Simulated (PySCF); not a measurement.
# One shape, several levels: SiNH2Cl2O (SMILES N[Si]([O])(Cl)Cl)

Aim: a comparison of 6 runs (UHF/def2-SVP, UTPSS/6-31G, UB3LYP/6-31G*, UBP86/6-311G**, UB2PLYP/def2-TZVP, U-wB97X/cc-pVTZ) of SiNH2Cl2O. 

The results are computed with PySCF 2.14.0.

### Step 1. Starting point

SiNH2Cl2O has 7 atoms, charge 0, and is taken as a doublet. As SMILES, `N[Si]([O])(Cl)Cl`. The shape is that of a PBE0-D4/def2-TZVP optimisation. This is one conformer, not always the lowest.

Bond lengths: N1–Si2 1.706 Å, Si2–O3 1.616 Å, Si2–Cl4 2.028 Å, Si2–Cl5 2.028 Å, N1–H6 1.009 Å, N1–H7 1.009 Å. Angles: N1–Si2–O3 100.7°, N1–Si2–Cl4 110.0°, N1–Si2–Cl5 109.9°, O3–Si2–Cl4 113.4°, O3–Si2–Cl5 113.4°, Cl4–Si2–Cl5 109.1°, Si2–N1–H6 119.9°, Si2–N1–H7 119.9°, H6–N1–H7 112.5°.

### Step 2. Energy and gradient at UHF/def2-SVP (run 1)

input.py reads:

```python
from pyscf import gto

mol = gto.M(
    atom=[
    ('N', (0.430000, -0.083200, 0.976600)),
    ('Si', (-0.271600, 0.056200, -0.572500)),
    ('O', (0.783100, -0.791700, -1.455700)),
    ('Cl', (-2.137300, -0.738800, -0.562700)),
    ('Cl', (-0.384500, 2.009200, -1.107200)),
    ('H', (1.264300, 0.438800, 1.199800)),
    ('H', (0.377400, -0.958600, 1.475900)),
],
    basis='def2-svp',
    max_memory=1860,
    spin=1,
    charge=0,
    verbose=4,
)

mf = mol.UHF()
mf.conv_tol = 1e-10
mf.kernel()
if not mf.converged:
    mf = mf.newton().run(mf.mo_coeff, mf.mo_occ)

energy = mf.e_tot
print('Final energy', energy)
grad = mf.nuc_grad_method().kernel()
mf.analyze()
```

Run with:

```
$ OMP_NUM_THREADS=1 python input.py
```

What it wrote:

```text
PySCF version 2.14.0

[... 139 lines left out ...]
Total Energy =                       -1338.050247552137307
[... 2 lines left out ...]
Two-electron Energy =                  873.187784390082697
[... 5 lines left out ...]
MO #1   energy= -104.805212586694  | -104.805213378308  occ= 1 | 1
[... 3 lines left out ...]
MO #92  energy= 3.6569391035797    | 3.65872529772301   occ= 0 | 0
[... 120 lines left out ...]
Dipole moment(X, Y, Z, Debye):  0.99199, -0.32222,  1.56248
```

Run time: 7.5 s. Hardware: 1 thread of Intel Xeon Platinum 8488C (Sapphire Rapids), shared host; peak memory 0.19 GiB.

### Step 3. Energy and forces at UTPSS/6-31G (run 2)

job.py reads:

```python
from pyscf import gto, dft

molecule = gto.M(
    atom='''
N      0.812582    -0.157225     1.845507
Si    -0.513250     0.106203    -1.081868
O      1.479845    -1.496096    -2.750874
Cl    -4.038912    -1.396130    -1.063349
Cl    -0.726600     3.796838    -2.092305
H      2.389181     0.829212     2.267293
H      0.713183    -1.811491     2.789047
''',
    unit='bohr',
    basis='6-31g',
    spin=1,
    max_memory=1860,
    verbose=4,
)

calc0 = dft.UKS(molecule)
calc0.xc = 'tpss'
calc0.grids.level = 5
calc0.conv_tol = 1e-10
calc0.kernel()
if not calc0.converged:
    calc0 = calc0.newton().run(calc0.mo_coeff, calc0.mo_occ)

etot = calc0.e_tot
print(f'total energy: {etot:.8f} hartree')
grad = calc0.nuc_grad_method().kernel()
calc0.analyze()
```

Run with:

```
$ OMP_NUM_THREADS=1 python job.py
```

What it wrote:

```text
PySCF version 2.14.0

[... 131 lines left out ...]
Total Energy =                       -1341.040803695002751
[... 2 lines left out ...]
Two-electron Energy =                  870.048143371336664
[... 5 lines left out ...]
MO #1   energy= -101.002786612981  | -101.002718551184  occ= 1 | 1
[... 3 lines left out ...]
MO #61  energy= 1.44790088999549   | 1.47735697460742   occ= 0 | 0
[... 89 lines left out ...]
Dipole moment(X, Y, Z, Debye):  1.42243, -0.16643,  3.72823
```

Run time: 44 s. Hardware: 1 thread of Intel Xeon Platinum 8488C (Sapphire Rapids), shared host; peak memory 0.64 GiB.

### Step 4. Energy and gradient at UB3LYP/6-31G(d) (Cartesian functions) (run 3)

job.py reads:

```python
from pyscf import gto, dft

molecule = gto.M(
    atom='''
N      0.430000    -0.083200     0.976600
Si    -0.271600     0.056200    -0.572500
O      0.783100    -0.791700    -1.455700
Cl    -2.137300    -0.738800    -0.562700
Cl    -0.384500     2.009200    -1.107200
H      1.264300     0.438800     1.199800
H      0.377400    -0.958600     1.475900
''',
    spin=1,
    max_memory=1860,
    basis='6-31g*',
    verbose=4,
    cart=True,
)

calc0 = dft.UKS(molecule)
calc0.xc = 'b3lyp'
calc0.conv_tol = 1e-10
calc0.grids.level = 5
calc0.kernel()
if not calc0.converged:
    calc0 = calc0.newton().run(calc0.mo_coeff, calc0.mo_occ)

e_tot = calc0.e_tot
print('E = %.10f Eh' % e_tot)
grad = calc0.nuc_grad_method().kernel()
dip = calc0.dip_moment()
pop, q = calc0.mulliken_pop()
```

Run with:

```
$ OMP_NUM_THREADS=1 python job.py
```

What it wrote:

```text
PySCF version 2.14.0

[... 57 lines left out ...]
WARN: HOMO -0.316808932339394 >= LUMO -0.316808932339397
[... 66 lines left out ...]
converged SCF energy = -1341.15891901629  <S^2> = 0.75685344  2S+1 = 2.0068417
[... 15 lines left out ...]
Dipole moment(X, Y, Z, Debye):  1.16225, -0.12362,  3.10918
[... 13 lines left out ...]
charge of  6H =      0.37154  (     0.30897      0.31950 )
```

Run time: 49 s. Hardware: 1 thread of Intel Xeon Platinum 8488C (Sapphire Rapids), shared host; peak memory 0.91 GiB.

Runs 4 to 5 aren't shown in full; the table further down has their settings and results.

### Step 5. Energy and gradient at U-wB97X/cc-pVTZ (run 6)

run.py reads:

```python
from pyscf import gto, dft

system = gto.M(
    atom='''
N        0.430000      -0.083200       0.976600
Si      -0.271600       0.056200      -0.572500
O        0.783100      -0.791700      -1.455700
Cl      -2.137300      -0.738800      -0.562700
Cl      -0.384500       2.009200      -1.107200
H        1.264300       0.438800       1.199800
H        0.377400      -0.958600       1.475900
''',
    charge=0,
    spin=1,
    verbose=3,
    basis='cc-pvtz',
    max_memory=1860,
)

mf = dft.UKS(system)
mf.xc = 'wb97x'
mf.conv_tol = 1e-10
mf.grids.level = 5
mf.kernel()
if not mf.converged:
    mf = mf.newton().run(mf.mo_coeff, mf.mo_occ)

energy = mf.e_tot
print('Final energy', energy)
grad = mf.nuc_grad_method().kernel()
mf.analyze()
```

Run with:

```
$ OMP_NUM_THREADS=1 python run.py
```

What it wrote:

```text
WARN: HOMO -0.319780430691363 >= LUMO -0.319780430691365

[... 1 line left out ...]
Final energy -1341.2388376244148
[... 13 lines left out ...]
MO #2   energy= -101.537174083165  | -101.537147712155  occ= 1 | 1
[... 2 lines left out ...]
MO #190 energy= 12.0632089672202   | 12.0688218816352   occ= 0 | 0
[... 21 lines left out ...]
Dipole moment(X, Y, Z, Debye):  0.89571, -0.10792,  2.33211
```

Wall time 6.2 min (1 thread of Intel Xeon Platinum 8488C (Sapphire Rapids), shared host); peak memory 2.8 GiB.

### Step 6. All runs side by side

| run | level | integration grid | Cartesian functions | energy (Eh) | dipole moment (D) | HOMO energy (eV) | LUMO energy (eV) | wall time |
| --- | --- | --- | --- | --- | --- | --- | --- | --- |
| 1 | UHF/def2-SVP | – | no | -1338.050248 | 1.88 | -11.91 | 1.26 | 7.5 s |
| 2 | UTPSS/6-31G | 5 | no | -1341.040804 | 3.99 | -7.43 | -6.20 | 44 s |
| 3 | UB3LYP/6-31G* (Cartesian functions) | 5 | yes | -1341.158919 | 3.32 | -8.43 | -5.06 | 49 s |
| 4 | UBP86/6-311G** | 5 | no | -1341.353038 | 3.71 | -7.16 | -6.22 | 57 s |
| 5 | UB2PLYP/def2-TZVP | 5 | no | -1340.807384 | 2.12 | -9.77 | -2.73 | 2.4 min |
| 6 | U-wB97X/cc-pVTZ | 5 | no | -1341.238838 | 2.50 | -11.13 | -2.61 | 6.2 min |

### Step 7. Outcome

| quantity | value |
| --- | --- |
| run 6: total energy | -1341.23884 Eh |
| run 6: dipole moment | 2.50 D |
| run 6: HOMO energy (highest over α and β) | -11.13 eV |
| run 6: LUMO energy (lowest over α and β) | -2.61 eV |
| run 6: ⟨S²⟩ | 0.758 |
| run 6: largest force on an atom | 0.751 eV/Å |

What this shows: The dipole moment (its size) runs from 1.88 D (UHF/def2-SVP) to 3.99 D (UTPSS/6-31G). The two ends differ in method and basis. Totals of different functionals can't be ranked against each other. All runs together took 11 min, the longest 6.2 min.
